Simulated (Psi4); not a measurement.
# ZnF2 (SMILES [F][Zn][F]): wB97M-V/def2-TZVPD (sweep point 4)

Aim: the vertical ionisation energy of ZnF2 at wB97M-V/def2-TZVPD (sweep point 4), from 2 runs. 

The calculation is run with Psi4 1.11.

## (1) The molecule

ZnF2: 3 atoms, total charge 0, spin state singlet. SMILES: `[F][Zn][F]`. Geometry: a GFN1-xTB relaxation, a rough one for these elements and not checked as a minimum.

Bond lengths: Zn1–F2 1.658 Å, Zn1–F3 1.656 Å. Angles: F2–Zn1–F3 178.9°.

## (2) A single-point energy at wB97M-V/def2-TZVPD (sweep point 4)

calc.inp reads:

```
memory 1.6 GB

molecule mol {
  0 1
  Zn    -0.009230    -0.005300    -0.000580
  F     -0.012290    -0.018300     1.657000
  F      0.021520     0.023590    -1.656420
  units angstrom
  symmetry c1
}

set {
  puream true
  scf_type pk
  dft_radial_points 99
  dft_spherical_points 590
}

result, w = energy('wb97m-v/def2-TZVPD', return_wfn=True)
```

Started as:

```bash
psi4 calc.inp calc.out -n 1
```

calc.out:

```text
[...]
  Running in c1 symmetry.
[...]
  Nuclear repulsion =  185.387666656451188
[...]
  Multiplicity = 1
[...]
  Nalpha       = 24
  Nbeta        = 24
[...]
    Number of basis functions: 131
[...]
   @RKS iter   1: -1976.74889511709512   -1.03050e+00   3.07053e-02 ADIIS/DIIS
[...]
   @RKS iter   9: -1979.08451322660176   -9.61223e-07   8.85504e-07 DIIS
[...]
    Orbital Energies [Eh]
    ---------------------
    Doubly Occupied:
       1A   -347.882360     2A    -42.540164     3A    -37.412343
       4A    -37.412342     5A    -37.406294     6A    -24.867458
       7A    -24.867356     8A     -5.057618     9A     -3.417852
      10A     -3.417851    11A     -3.413545    12A     -1.282510
      13A     -1.268247    14A     -0.699748    15A     -0.687186
      16A     -0.687181    17A     -0.671611    18A     -0.671611
      19A     -0.534813    20A     -0.519505    21A     -0.517737
      22A     -0.517531    23A     -0.483903    24A     -0.483897
[...]
  @RKS Final Energy: -1979.08451322660176
   => Energetics <=
    Nuclear Repulsion Energy =            185.3876666564511879
    One-Electron Energy =               -3130.8227027933885438
    Two-Electron Energy =                1038.2663788757170096
    DFT Exchange-Correlation Energy =     -72.1182510871253584
    Empirical Dispersion Energy =           0.0000000000000000
    VV10 Nonlocal Energy =                  0.2023951217441654
    Total Energy =                      -1979.0845132266017572
[...]
 Multipole Moments:
 ------------------------------------------------------------------------------------
     Multipole            Electronic (a.u.)      Nuclear  (a.u.)        Total (a.u.)
 ------------------------------------------------------------------------------------
 L = 1.  Multiply by 2.5417464519 to convert [e a0] to [Debye]
 Dipole X            :          0.0335954           -0.0032023            0.0303931
 Dipole Y            :         -0.0026976            0.0001745           -0.0025230
 Dipole Z            :         -0.0000000           -0.0000000           -0.0000000
 Magnitude           :                                                    0.0304976
[...]
```

It took 31 s on 1 thread of Intel Xeon Platinum 8488C (Sapphire Rapids), shared host; peak memory 1.2 GiB.

## (3) The doublet cation, same level

input.dat reads:

```
memory 1600 mb

molecule molecule1 {
  1 2
  Zn    -0.009230    -0.005300    -0.000580
  F     -0.012290    -0.018300     1.657000
  F      0.021520     0.023590    -1.656420
  symmetry c1
}

set basis def2-TZVPD
set reference uks
set puream true
set scf_type pk
set dft_radial_points 99
set dft_spherical_points 590
set maxiter 150

energy('wb97m-v')
```

Started as:

```bash
psi4 -n 1 input.dat output.dat
```

output.dat:

```text
[...]
  Running in c1 symmetry.
[...]
  Nuclear repulsion =  185.387666656451188
[...]
  Multiplicity = 2
[...]
  Nalpha       = 24
  Nbeta        = 23
[...]
    Number of basis functions: 131
[...]
   @UKS iter   1: -1976.15330838609111   -4.34911e-01   3.09702e-02 ADIIS/DIIS
[...]
   @UKS iter  12: -1978.58019099394232   -1.24410e-07   8.15149e-07 DIIS
[...]
   @S^2 Observed:                7.616523409E-01
[...]
    Orbital Energies [Eh]
    ---------------------
    Alpha Occupied:
       1A   -348.213882     2A    -42.874304     3A    -37.748552
       4A    -37.741951     5A    -37.741250     6A    -25.240172
       7A    -25.239117     8A     -5.390226     9A     -3.754091
      10A     -3.750417    11A     -3.741919    12A     -1.637808
      13A     -1.624432    14A     -1.036794    15A     -1.026530
      16A     -1.012908    17A     -0.996429    18A     -0.996265
      19A     -0.887536    20A     -0.876898    21A     -0.856298
      22A     -0.853267    23A     -0.845101    24A     -0.823198
    Alpha Virtual:
      25A     -0.248464    26A     -0.178421    27A     -0.172543
[...]
  @UKS Final Energy: -1978.58019099394232
   => Energetics <=
    Nuclear Repulsion Energy =            185.3876666564511879
    One-Electron Energy =               -3114.8558148852625891
    Two-Electron Energy =                1022.5771471397937376
    DFT Exchange-Correlation Energy =     -71.8888222344213546
    Empirical Dispersion Energy =           0.0000000000000000
    VV10 Nonlocal Energy =                  0.1996323294969344
    Total Energy =                      -1978.5801909939418692
[...]
 Multipole Moments:
 ------------------------------------------------------------------------------------
     Multipole            Electronic (a.u.)      Nuclear  (a.u.)        Total (a.u.)
 ------------------------------------------------------------------------------------
 L = 1.  Multiply by 2.5417464519 to convert [e a0] to [Debye]
 Dipole X            :          0.0276589           -0.0032023            0.0244566
 Dipole Y            :          0.0056551            0.0001745            0.0058297
 Dipole Z            :          0.0000026           -0.0000000            0.0000026
 Magnitude           :                                                    0.0251418
[...]
```

Run time: 50 s. Hardware: 1 thread of Intel Xeon Platinum 8488C (Sapphire Rapids), shared host; peak memory 1.2 GiB.

## (4) Summary of results

Level: wB97M-V/def2-TZVPD (sweep point 4).

| quantity | value |
| --- | --- |
| singlet ZnF2: total energy | -1979.08451 Eh |
| singlet ZnF2: dipole moment | 0.08 D |
| singlet ZnF2: HOMO energy | -13.17 eV |
| singlet ZnF2: LUMO energy | -0.08 eV |
| singlet ZnF2: HOMO–LUMO gap | 13.09 eV |
| doublet cation: total energy | -1978.58019 Eh |
| doublet cation: HOMO energy (highest over α and β) | -20.00 eV |
| doublet cation: LUMO energy (lowest over α and β) | -14.34 eV |
| doublet cation: ⟨S²⟩ | 0.762 |
| vertical ionisation energy (to the doublet cation) | 13.723 eV |

What this shows: Removing an electron at fixed nuclei costs 13.72 eV (316 kcal/mol). −ε(HOMO) before ionisation, 13.17 eV, is 0.56 eV below this ionisation energy.
